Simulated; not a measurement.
# RbAl2: from a guess to a relaxed structure, part 2 of 2

The task: take a trial cell of RbAl2 to zero force and stress.

DFT PBE, scalar-relativistic, plane waves, PAW. The steps go on from the part before.

**4. Coarse relaxation, continued**

The end of the coarse run is made exact in the group found at a tolerance of 0.06 Å and reduced to its primitive cell.

input.yaml

```yaml
crystal:
  lattice:
    - [5.8414042299, 0.0, 0.0]
    - [-2.920702115, 5.0588044569, 0.0]
    - [0.0, 0.0, 2.9833375955]
  atoms:
    - { symbol: Rb, position: [0.0, 0.0, 0.0] }
    - { symbol: Al, position: [0.3333333333, 0.6666666667, 0.0] }
    - { symbol: Al, position: [0.6666666667, 0.3333333333, 0.0] }
basis:
  ecutwfc: 420
kpoints:
  mp_grid: { grid: [3, 3, 6] }
hamiltonian:
  xc: pbe
scf:
  occupations: { method: gaussian, width: 0.1 }
  lower_state_search: "off"
output:
  forces: true
  stress: true
  eigenvalues: true
relax:
  adjacent_minimum: "off"
  f_tol: 0.04
  max_steps: 70
  cell: { stress_tol: 0.4 }
```

Run with:

```
$ dft run input.yaml --threads 1 --pin off --max-ram 2560MiB --backend cpu --events-out ev --progress --plain --runs-dir out
```

The log of the run, shortened:

```text
Warning: RAYON_NUM_THREADS=1 ignored (pool sized by the plan → 1); use --threads N
[...]
Pseudopotentials: kind: paw
Pseudopotential: Rb, paw, valence charge 9, recommended cutoff 420 eV (normal), Rb.paw
Pseudopotential: Al, paw, valence charge 3, recommended cutoff 420 eV (normal), Al.paw
Functional definition: PBE
[...]
Crystal: 3 atoms, lattice volume = 88.159 Å³
[...]
  F+E_penalty+E_count = -4340.39787510 eV   max|allowed force component| = 6.476e-17 eV/Å   (the final SCF, on the basis selected at the relaxed cell)
  cell:  # Å, volume = 88.6909 Å³
    - [5.93181469196957, 2.9314506535153374e-11, 0.0]
    - [-2.9659073460101717, 5.137102213772755, 0.0]
    - [0.0, 0.0, 2.9105382824208488]
  atoms:
    - { symbol: Rb, position: [4.6753370060187256e-35, -6.768151419754395e-35, 0.0] }
    - { symbol: Al, position: [0.3333333333333333, 0.6666666666666666, 0.0] }
    - { symbol: Al, position: [0.6666666666666666, 0.33333333333333337, 0.0] }
```

Wall time 1.8 s (1 thread of Intel Xeon 6975P-C (Granite Rapids), shared host); peak memory 0.38 GiB.

Step by step:

```csv
step,energy from step 1 (eV/cell),largest force component (eV/Å),pressure (GPa),volume (Å³)
1,0.0000,0.0000,0.11,88.16
2,-0.0318,0.0000,0.10,88.69
3,-0.0320,0.0000,0.10,88.69
```

Step 1 is the start. Step 3 repeats the geometry before it on a plane-wave basis chosen anew for that cell, so its energy need not be comparable with the rows above.

|  | before | after | change |
| --- | --- | --- | --- |
| a (Å) | 5.841 | 5.932 | +1.5 % |
| b (Å) | 5.841 | 5.932 | +1.5 % |
| c (Å) | 2.983 | 2.911 | -2.4 % |
| volume (Å³/atom) | 29.39 | 29.56 | +0.6 % |
| shortest distance (Å) | 2.983 | 2.911 | -2.4 % |
| space group (0.01 Å) | P6/mmm | P6/mmm | same |

Forces and stress were held to the start's 24 operations: a distortion of lower symmetry was not tested.

**5. Final relaxation**

The end of the coarse run is made exact in the group found at a tolerance of 0.06 Å and reduced to its primitive cell.

input.yaml

```yaml
crystal:
  lattice:
    - [5.931814692, 0.0, 0.0]
    - [-2.965907346, 5.1371022138, 0.0]
    - [0.0, 0.0, 2.9105382824]
  atoms:
    - { symbol: Rb, position: [0.0, 0.0, 0.0] }
    - { symbol: Al, position: [0.3333333333, 0.6666666667, 0.0] }
    - { symbol: Al, position: [0.6666666667, 0.3333333333, 0.0] }
basis:
  ecutwfc: 420
kpoints:
  mp_grid: { grid: [12, 12, 16] }
hamiltonian:
  xc: pbe
scf:
  occupations: { method: gaussian, width: 0.1 }
output:
  forces: true
  stress: true
  eigenvalues: true
  write_density: true
  write_potential: true
  elf: true
  volumetric_format: npy
relax:
  adjacent_minimum: "off"
  f_tol: 0.01
  max_steps: 80
  cell: { stress_tol: 0.05 }
```

Run with:

```
$ dft run input.yaml --threads 1 --pin off --max-ram 2560MiB --backend cpu --events-out ev --progress --plain --runs-dir out
```

The log of the run:

```text
Warning: RAYON_NUM_THREADS=1 ignored (pool sized by the plan → 1); use --threads N
[... 9 set-up lines as earlier in the session ...]
Crystal: 3 atoms, lattice volume = 88.691 Å³
Basis set: ecut = 420 eV, 1713 PW (Γ), exchange–correlation on 80×80×40 points (8 copies of the dense FFT grid, shifted against one another)
Bands: 12, of which v1, the nominal top of the filled ones, is band 8 counted from 1 (7 counted from 0)
[... 1 set-up line as earlier in the session ...]
Space group: P6/mmm (ITA 191), of the structure as read, at distance tolerance 4.5e-5 Å
k-points: 171 of 2304
[... 8 set-up lines as earlier in the session ...]
SCF iter   1: F=—  HF=-4340.325025 eV  |F-HF|=—  |Δ(HF+E_count)|=         —  Δρ=1.61e-3  dr2=4.36e-3  ethr=1.77e-3  ⟨swp⟩=7.3  Hψ=15204  notcnv=0
preconditioner: auto → none  [metal: Δε(μ)=0.001 eV  Ē_g=9.413 eV  σ=0.100 eV  W_gap=0.00  n_scr=6 (ndim 8)  ℏωp=13.9 eV  f_vac=0.000  D(μ)=1.13/eV (n_scr^D=6)  sad-step TF]
SCF iter   2: F=—  HF=-4340.324867 eV  |F-HF|=—  |Δ(HF+E_count)|=   1.58e-4  Δρ=1.04e-3  dr2=1.71e-3  ethr=2.91e-5  ⟨swp⟩=2.1  Hψ=4195  notcnv=0
SCF iter   3: F=—  HF=-4340.324878 eV  |F-HF|=—  |Δ(HF+E_count)|=   1.09e-5  Δρ=3.14e-4  dr2=9.54e-5  ethr=1.14e-5  ⟨swp⟩=2.0  Hψ=3123  notcnv=0
SCF iter   4: F=—  HF=-4340.324810 eV  |F-HF|=—  |Δ(HF+E_count)|=   6.75e-5  Δρ=7.00e-5  dr2=2.73e-6  ethr=6.36e-7  ⟨swp⟩=2.3  Hψ=3310  notcnv=0
SCF iter   5: F=—  HF=-4340.324811 eV  |F-HF|=—  |Δ(HF+E_count)|=   7.71e-7  Δρ=1.23e-5  dr2=1.50e-7  ethr=1.82e-8  ⟨swp⟩=2.1  Hψ=3274  notcnv=0
SCF iter   6: F=-4340.324811 eV  HF=-4340.324811 eV  |F-HF|=1.46e-8  |Δ(HF+E_count)|=   3.98e-8  Δρ=5.24e-6  dr2=2.33e-8  ethr=6.67e-10  ⟨swp⟩=11.0  Hψ=16517  notcnv=0
SCF 1 converged in 6 iterations: F = -4340.324811 eV  dr2 = 2.33e-8
relax step   1: F+E_penalty+E_count = -4340.32481088 eV  Δ(F+E_penalty+E_count) = +0.000e0 eV  max|allowed force component| = 3.932e-17 eV/Å  Δτ_max = 0.0000 Å  P = +0.408 GPa  Ω = 88.691 Å³  (6 SCF iters, dr2 threshold 1.00e-7 eV, accepted)
Crystal: 3 atoms, lattice volume = 89.174 Å³
Basis set: ecut = 420 eV, 1689 PW (Γ), exchange–correlation on 80×80×40 points (8 copies of the dense FFT grid, shifted against one another)
[... 2 set-up lines as earlier in the session ...]
iter 1 solved again at ethr=9.57e-6 eV; its pass at ethr=3.10e-3 eV (dr2=1.44e-3 eV) is discarded
SCF iter   1: F=—  HF=-4340.345318 eV  |F-HF|=—  |Δ(HF+E_count)|=         —  Δρ=1.06e-3  dr2=1.60e-3  ethr=9.57e-6  ⟨swp⟩=2.5  Hψ=16807  notcnv=0
preconditioner: auto → none  [metal: Δε(μ)=0.037 eV  Ē_g=9.545 eV  σ=0.100 eV  W_gap=0.21  n_scr=6 (ndim 8)  ℏωp=14.0 eV  f_vac=0.000  D(μ)=1.56/eV (n_scr^D=6)]
SCF iter   2: F=—  HF=-4340.344855 eV  |F-HF|=—  |Δ(HF+E_count)|=   4.63e-4  Δρ=3.71e-4  dr2=1.87e-4  ethr=9.57e-6  ⟨swp⟩=1.1  Hψ=2109  notcnv=0
SCF iter   3: F=—  HF=-4340.344722 eV  |F-HF|=—  |Δ(HF+E_count)|=   1.33e-4  Δρ=3.55e-5  dr2=1.12e-6  ethr=1.24e-6  ⟨swp⟩=2.2  Hψ=3057  notcnv=0
SCF iter   4: F=-4340.344722 eV  HF=-4340.344722 eV  |F-HF|=3.21e-8  |Δ(HF+E_count)|=   1.34e-7  Δρ=1.26e-5  dr2=9.60e-8  ethr=2.00e-9  ⟨swp⟩=11.2  Hψ=17252  notcnv=0
SCF 2 converged in 4 iterations: F = -4340.344722 eV  dr2 = 9.60e-8
relax step   2: F+E_penalty+E_count = -4340.34472180 eV  Δ(F+E_penalty+E_count) = -1.991e-2 eV  max|allowed force component| = 8.327e-17 eV/Å  Δτ_max = 0.0000 Å  P = +0.123 GPa  Ω = 89.174 Å³  energy of the carried Pulay correction = -5.462e-5 eV  (4 SCF iters, dr2 threshold 3.00e-7 eV, accepted)
Crystal: 3 atoms, lattice volume = 89.193 Å³
Basis set: ecut = 420 eV, 1691 PW (Γ), exchange–correlation on 80×80×40 points (8 copies of the dense FFT grid, shifted against one another)
iter 1 solved again at ethr=5.21e-6 eV; its pass at ethr=3.10e-3 eV (dr2=7.82e-4 eV) is discarded
SCF iter   1: F=—  HF=-4340.349762 eV  |F-HF|=—  |Δ(HF+E_count)|=         —  Δρ=7.45e-4  dr2=8.32e-4  ethr=5.21e-6  ⟨swp⟩=2.3  Hψ=16252  notcnv=0
preconditioner: auto → none  [metal: Δε(μ)=0.021 eV  Ē_g=9.643 eV  σ=0.100 eV  W_gap=0.12  n_scr=6 (ndim 8)  ℏωp=14.1 eV  f_vac=0.000  D(μ)=1.90/eV (n_scr^D=6)]
SCF iter   2: F=—  HF=-4340.349528 eV  |F-HF|=—  |Δ(HF+E_count)|=   2.34e-4  Δρ=2.64e-4  dr2=1.01e-4  ethr=5.21e-6  ⟨swp⟩=1.0  Hψ=2072  notcnv=0
SCF iter   3: F=—  HF=-4340.349395 eV  |F-HF|=—  |Δ(HF+E_count)|=   1.33e-4  Δρ=2.16e-5  dr2=3.30e-7  ethr=6.71e-7  ⟨swp⟩=2.1  Hψ=2982  notcnv=0
SCF iter   4: F=-4340.349396 eV  HF=-4340.349396 eV  |F-HF|=7.19e-9  |Δ(HF+E_count)|=   1.63e-7  Δρ=6.92e-6  dr2=3.12e-8  ethr=2.00e-9  ⟨swp⟩=10.8  Hψ=16568  notcnv=0
SCF 3 converged in 4 iterations: F = -4340.349396 eV  dr2 = 3.12e-8
relax step   3: F+E_penalty+E_count = -4340.34939553 eV  Δ(F+E_penalty+E_count) = -4.674e-3 eV  max|allowed force component| = 6.361e-17 eV/Å  Δτ_max = 0.0000 Å  P = +0.033 GPa  Ω = 89.193 Å³  energy of the carried Pulay correction = -5.389e-5 eV  (4 SCF iters, dr2 threshold 3.00e-7 eV, accepted)
Crystal: 3 atoms, lattice volume = 89.281 Å³
Basis set: ecut = 420 eV, 1703 PW (Γ), exchange–correlation on 80×80×40 points (8 copies of the dense FFT grid, shifted against one another)
iter 1 solved again at ethr=1.21e-6 eV; its pass at ethr=3.10e-3 eV (dr2=1.81e-4 eV) is discarded
SCF iter   1: F=—  HF=-4340.349961 eV  |F-HF|=—  |Δ(HF+E_count)|=         —  Δρ=3.23e-4  dr2=1.59e-4  ethr=1.21e-6  ⟨swp⟩=3.0  Hψ=15586  notcnv=0
preconditioner: auto → none  [metal: Δε(μ)=0.004 eV  Ē_g=9.709 eV  σ=0.100 eV  W_gap=0.02  n_scr=6 (ndim 8)  ℏωp=14.2 eV  f_vac=0.000  D(μ)=1.96/eV (n_scr^D=6)]
SCF iter   2: F=—  HF=-4340.349915 eV  |F-HF|=—  |Δ(HF+E_count)|=   4.52e-5  Δρ=1.09e-4  dr2=1.76e-5  ethr=1.06e-6  ⟨swp⟩=1.0  Hψ=2084  notcnv=0
SCF iter   3: F=—  HF=-4340.349794 eV  |F-HF|=—  |Δ(HF+E_count)|=   1.21e-4  Δρ=1.23e-5  dr2=1.74e-7  ethr=1.17e-7  ⟨swp⟩=2.4  Hψ=2682  notcnv=0
SCF iter   4: F=-4340.349794 eV  HF=-4340.349794 eV  |F-HF|=2.93e-9  |Δ(HF+E_count)|=   2.56e-8  Δρ=3.66e-6  dr2=8.97e-9  ethr=1.04e-9  ⟨swp⟩=10.2  Hψ=15365  notcnv=0
SCF 4 converged in 4 iterations: F = -4340.349794 eV  dr2 = 8.97e-9
relax step   4: F+E_penalty+E_count = -4340.34979434 eV  Δ(F+E_penalty+E_count) = -3.988e-4 eV  max|allowed force component| = 7.864e-17 eV/Å  Δτ_max = 0.0000 Å  P = -0.022 GPa  Ω = 89.281 Å³  energy of the carried Pulay correction = -6.336e-5 eV  (4 SCF iters, dr2 threshold 1.56e-7 eV, accepted)
Basis set: ecut = 420 eV, 1703 PW (Γ), exchange–correlation on 80×80×48 points (8 copies of the dense FFT grid, shifted against one another)
Initial wavefunctions: pseudopotential atomic-orbital guess (no wavefunctions were taken with the density)
iter 1 solved again at ethr=3.44e-7 eV; its pass at ethr=3.10e-3 eV (dr2=5.16e-5 eV) is discarded
SCF iter   1: F=—  HF=-4340.349998 eV  |F-HF|=—  |Δ(HF+E_count)|=         —  Δρ=2.34e-5  dr2=6.27e-8  ethr=3.44e-7  ⟨swp⟩=3.3  Hψ=21397  notcnv=0
eigensolver tolerance schedule: the retry pair's looser diagonalisation over-reported the residual by 822.46 of it (diagonalisation noise at 0.10 of the residual, at the tolerance the schedule requests for it); recorded, not acted on — ethr = c·dr2/N_el stays at c = 1.0e-1
preconditioner: auto → none  [metal: Δε(μ)=0.004 eV  Ē_g=9.710 eV  σ=0.100 eV  W_gap=0.02  n_scr=6 (ndim 8)  ℏωp=14.2 eV  f_vac=0.000  D(μ)=1.96/eV (n_scr^D=6)]
SCF iter   2: F=—  HF=-4340.349969 eV  |F-HF|=—  |Δ(HF+E_count)|=   2.85e-5  Δρ=1.16e-5  dr2=1.29e-8  ethr=4.18e-10  ⟨swp⟩=2.8  Hψ=3846  notcnv=0
SCF iter   3: F=—  HF=-4340.349969 eV  |F-HF|=—  |Δ(HF+E_count)|=   2.63e-7  Δρ=2.22e-6  dr2=5.71e-10  ethr=8.61e-11  ⟨swp⟩=2.3  Hψ=3197  notcnv=0
SCF iter   4: F=-4340.349969 eV  HF=-4340.349969 eV  |F-HF|=3.91e-11  |Δ(HF+E_count)|=   9.89e-9  Δρ=2.11e-7  dr2=2.16e-11  ethr=1.00e-12  ⟨swp⟩=5.9  Hψ=13202  notcnv=0
SCF 5 converged in 4 iterations: F = -4340.349969 eV  dr2 = 2.16e-11
relax step   5: F+E_penalty+E_count = -4340.34996950 eV  Δ(F+E_penalty+E_count) = -1.752e-4 eV  max|allowed force component| = 7.864e-17 eV/Å  Δτ_max = 0.0000 Å  P = -0.020 GPa  Ω = 89.281 Å³  stress off target by 2.36e-2 GPa  SCF on the basis re-selected at this cell (its energy is not comparable with the rows above)  (4 SCF iters)
basis re-selected at this cell: Δ(F+E_penalty+E_count) = -1.752e-4 eV, ΔP = +0.002 GPa vs the last step (what re-selecting the basis moved, of the pressure what is left beyond the Pulay correction that the steps carried, after the strain that the cell walked since its last selection, with what the two solves' SCF thresholds leave and, on support functions, any second-order correction that the steps lacked; it is no measure of the basis error at this ecutwfc). The dense FFT grid was sized anew with the basis: this SCF ran on 40×40×24 points, the steps before it on 40×40×20, so part of this shift can come from that change (see relax.cell in the input reference). This SCF's stress stands 2.36e-2 GPa from its target on what of the cell is left free (relax.cell.stress_tol is 5.00e-2 GPa) and its largest allowed force component is 7.86e-17 eV/Å (relax.f_tol is 1.00e-2 eV/Å): within both
SCF converged after 4 iterations
Free energy (F): -4340.349969 eV
Harris-Foulkes:  -4340.349969 eV  (|F-HF|=3.91e-11)
Internal energy: -4340.340185 eV  (E = F + TS)
E sigma→0 (E₀):  -4340.345077 eV
Entropy (-TS):   -0.009785 eV (-3.262 meV/atom)
Fermi energy:    5.206947 eV
--- Per-component energies (eV) ---
  E_band       = -75.153487
  E_kinetic    = 231.315415
  E_local      = -621.053982  (includes V_loc(G=0)·N_el)
  E_nonlocal   = 195.537743
  E_hartree    = 176.401063
  E_xc         = -206.263129
  E_vxc        = -189.807770  (∫ρ·V_xc dr)
  E_paw        = -3552.264208  (= ΣΔE_a)
  E_vpaw       = -43.946985  (= ΣTr[D̂ρ^β])
  E_aug_tail   = -0.000005  (compensation charges beyond the density's cutoff)
  E_ewald      = -564.013083
  E_smearing   = -0.009785  (= −TS)
  E_closure    = -0.000000  (closes the sum)
  Σ components = -4340.349969   (vs F -4340.349969, Δ=0.00e0)
--- Forces (eV/Å), atoms counted from 1 ---
  atom   1  Rb    -0.00000000    -0.00000000     0.00000000
  atom   2  Al     0.00000000     0.00000000     0.00000000
  atom   3  Al     0.00000000    -0.00000000    -0.00000000
  max |Σ_I F_I| component: 1.85e-17 eV/Å
--- Stress (GPa, compression-positive) ---
       -0.023564       0.000000       0.000000
        0.000000      -0.023564       0.000000
        0.000000       0.000000      -0.014324
  P = ⅓ Tr σ = -0.0205 GPa (-0.205 kbar)
--- Band table (eV; the first three rows and the last of 171) ---
  k-point 0: bands = ["-23.4196", "-7.5421", "-7.5421", "-6.0413", "-1.8993", "1.6072", "3.3262", "3.3262", "6.7600", "6.7600", "8.0414", "10.4782"]
  k-point 1: bands = ["-23.4032", "-7.5244", "-7.5244", "-6.1806", "-1.8336", "1.6701", "3.3833", "3.3833", "6.7929", "6.7929", "8.2812", "10.3244"]
  k-point 2: bands = ["-23.3560", "-7.4735", "-7.4735", "-6.5580", "-1.6395", "1.8584", "3.5538", "3.5538", "6.8869", "6.8869", "8.8499", "9.7198"]
  k-point 170: bands = ["-22.9552", "-8.9329", "-7.0657", "-7.0657", "2.9325", "2.9325", "3.5807", "3.5807", "5.4187", "8.0858", "8.3053", "8.3053"]
--- Relaxed structure (4 steps of the walk, 4 accepted, 1 SCFs on fresh bases) ---
  F+E_penalty+E_count = -4340.34996950 eV   max|allowed force component| = 7.864e-17 eV/Å   (the final SCF, on the basis selected at the relaxed cell)
  cell:  # Å, volume = 89.2806 Å³
    - [5.848636447263992, 6.83130633053299e-34, 2.9886965196081827e-34]
    - [-2.924318223631996, 5.065067740830184, 9.59831078383658e-34]
    - [1.4664510080765878e-34, 6.284790034613948e-34, 3.0138204830297286]
  atoms:
    - { symbol: Rb, position: [2.251370795612805e-34, 3.540777972992263e-35, 4.118046071574423e-84] }
    - { symbol: Al, position: [0.3333333333333333, 0.6666666666666666, 0.0] }
    - { symbol: Al, position: [0.6666666666666666, 0.3333333333333333, 2.1382117680737565e-50] }
```

It took 32 s on 1 thread of Intel Xeon 6975P-C (Granite Rapids), shared host; peak memory 0.55 GiB.

Step by step:

```csv
step,E - E(step 1) (eV/cell),largest force component (eV/Å),pressure (GPa),volume (Å³)
1,0.0000,0.0000,0.41,88.69
2,-0.0199,0.0000,0.12,89.17
3,-0.0246,0.0000,0.03,89.19
4,-0.0250,0.0000,-0.02,89.28
5,-0.0252,0.0000,-0.02,89.28
```

Step 1 is the start. Step 5 repeats the geometry before it on a plane-wave basis chosen anew for that cell, so its energy need not be comparable with the rows above.

|  | before | after | change |
| --- | --- | --- | --- |
| a (Å) | 5.932 | 5.849 | -1.4 % |
| b (Å) | 5.932 | 5.849 | -1.4 % |
| c (Å) | 2.911 | 3.014 | +3.5 % |
| volume (Å³/atom) | 29.56 | 29.76 | +0.7 % |
| shortest distance (Å) | 2.911 | 3.014 | +3.5 % |
| space group (0.01 Å) | P6/mmm | P6/mmm | same |

The run keeps the 24 symmetry operations of the start, so it could not have lowered the symmetry.

Density in a lattice plane of the grid's cell (edges 5.85 and 5.85 Å, at 0.000 of the third edge), which holds Rb and Al.

Ten even steps from ' ' (0.07 e/Å³) to '@' (2.12 e/Å³):
```
##@@##--..                            ..==%%@@%%
@@**--..                              ::==%%@@@@
==::..                                ..--++****
..                                      ..::::..
                                                
                                                
                                                
                                                
                                                
                                                
                                                
                                                
                                                
                                                
                                                
....::::..                                      
==****++--..                                ..::
@@@@@@%%==::                              ..--**
##%%@@%%==..                            ..--##@@
--##@@**::                              ::**@@##
```
Columns run along the first of these edges and rows up along the second, over one cell in 24 and 20 even steps from the bottom left corner. Atoms in the plane (fractional): Rb at (0.00, 0.00), Al at (0.33, 0.67), Al at (0.67, 0.33).

ELF in the same plane.

Values, 12 rows by 12 columns:
```
0.66 0.84 0.30 0.15 0.59 0.77 0.77 0.58 0.13 0.31 0.86 0.70
0.82 0.30 0.11 0.59 0.78 0.78 0.78 0.59 0.10 0.30 0.82 0.86
0.13 0.15 0.59 0.61 0.21 0.18 0.66 0.59 0.13 0.11 0.30 0.31
0.25 0.59 0.78 0.21 0.75 0.21 0.78 0.59 0.25 0.13 0.10 0.13
0.59 0.77 0.78 0.18 0.21 0.72 0.77 0.61 0.59 0.59 0.59 0.58
0.67 0.77 0.78 0.66 0.78 0.77 0.68 0.77 0.78 0.66 0.78 0.77
0.59 0.58 0.59 0.59 0.59 0.61 0.77 0.72 0.21 0.18 0.78 0.77
0.25 0.13 0.10 0.13 0.25 0.59 0.78 0.21 0.75 0.21 0.78 0.59
0.13 0.31 0.30 0.11 0.13 0.59 0.66 0.18 0.21 0.61 0.59 0.15
0.82 0.86 0.82 0.30 0.10 0.59 0.78 0.78 0.78 0.59 0.11 0.30
0.66 0.70 0.86 0.31 0.13 0.58 0.77 0.77 0.59 0.15 0.30 0.84
0.00 0.66 0.82 0.13 0.25 0.59 0.67 0.59 0.25 0.13 0.82 0.66
```
Columns run along the first of these edges and rows up along the second, over one cell in 12 and 12 even steps from the bottom left corner. Atoms in the plane (fractional): Rb at (0.00, 0.00), Al at (0.33, 0.67), Al at (0.67, 0.33).

Both are smooth fields of the valence electrons: close to the nuclei they are not physical.

Outside the cores ELF peaks at 0.85 beside Al, off the lines to its neighbours, 1.0 Å from Al; 0.81 in the shell around Al, 0.9 Å from Al.

**6. A run with other settings**

input.yaml

```yaml
crystal:
  lattice:
    - [3.09496389, 0.0, 0.0]
    - [-1.54748194, 2.68031735, 0.0]
    - [0.0, 0.0, 1.59484448]
  atoms:
    - { symbol: Rb, position: [0.0, 0.0, 0.0] }
    - { symbol: Al, position: [0.3333333333, 0.6666666667, 0.0] }
    - { symbol: Al, position: [0.6666666667, 0.3333333333, 0.0] }
basis:
  ecutwfc: 420
kpoints:
  mp_grid: { grid: [12, 12, 16] }
hamiltonian:
  xc: pbe
scf:
  occupations: { method: gaussian, width: 0.1 }
  max_iter: 50
output:
  forces: true
  eigenvalues: true
  stress: true
```

Run with:

```
$ dft run input.yaml --threads 1 --pin off --max-ram 2560MiB --backend cpu --events-out ev --progress --plain --runs-dir out
```

The log of the run, shortened:

```text
Warning: RAYON_NUM_THREADS=1 ignored (pool sized by the plan → 1); use --threads N
[...]
[... 4 set-up lines as earlier in the session ...]
[...]
Crystal: 3 atoms, lattice volume = 13.230 Å³
[...]
  atom   2  Al    -0.00000000    -0.00000000     0.00000000
  atom   3  Al     0.00000000     0.00000000     0.00000000
[...]
--- Stress (GPa, compression-positive) ---
     1697.310603       0.000000       0.000000
       -0.000000    1697.310603       0.000000
        0.000000       0.000000    2513.085394
  P = ⅓ Tr σ = 1969.2355 GPa (19692.355 kbar)
--- Band table (eV; the first three rows and the last of 171) ---
  k-point 0: bands = ["-1.4062", "17.2097", "17.2097", "29.2207", "31.7134", "31.7134", "45.2934", "49.9198", "53.1961", "58.0944", "58.0944", "64.3279"]
[...]
```

Wall time 2.4 s (1 thread of Intel Xeon 6975P-C (Granite Rapids), shared host); peak memory 0.36 GiB.

**7. Checking the result**

The run converged and reported no error. It gives a pressure of 1969 GPa, far from the sound run.

The structure was scaled down until the atoms press into each other. The shortest distance in the input is 1.59 Å.

The cure: use the intended lattice or bond lengths.

| run | ending | energy change | pressure (GPa) | gap (eV) | force (eV/Å) | cycles | time |
| --- | --- | --- | --- | --- | --- | --- | --- |
| step 5 | converged | 0 | 0.0 | 0.00 | 0.00 | - | 32 s |
| altered | converged | +29.74 eV/atom | 1969.2 | 0.00 | 0.00 | 8 | 2.4 s |

Changing the structure moves the energy by +29.74 eV/atom, and the pressure goes from 0.0 to 1969.2 GPa.

**8. Results**

What follows sums up all 2 parts. Changes of volume or cell count from the first structure of part 1.

```
                              quantity                                                                       value
symmetry at the end (tolerance 0.05 Å)                                                space group P6/mmm (No. 191)
                     conventional cell  a = 5.849 Å, b = 5.849 Å, c = 3.014 Å, α = 90.00°, β = 90.00°, γ = 120.00°
                                volume                                                               29.76 Å³/atom
              energy over the elements                                                               +0.67 eV/atom
                       gap on the mesh                                                                none (metal)
```

The space group P6/mmm (No. 191) is kept, and the volume per atom grows by 2.5 % from the first guess. The formation energy is positive, so the separate elements lie lower. No finished test with a distortion of lower symmetry is shown, so the end may be a saddle point.
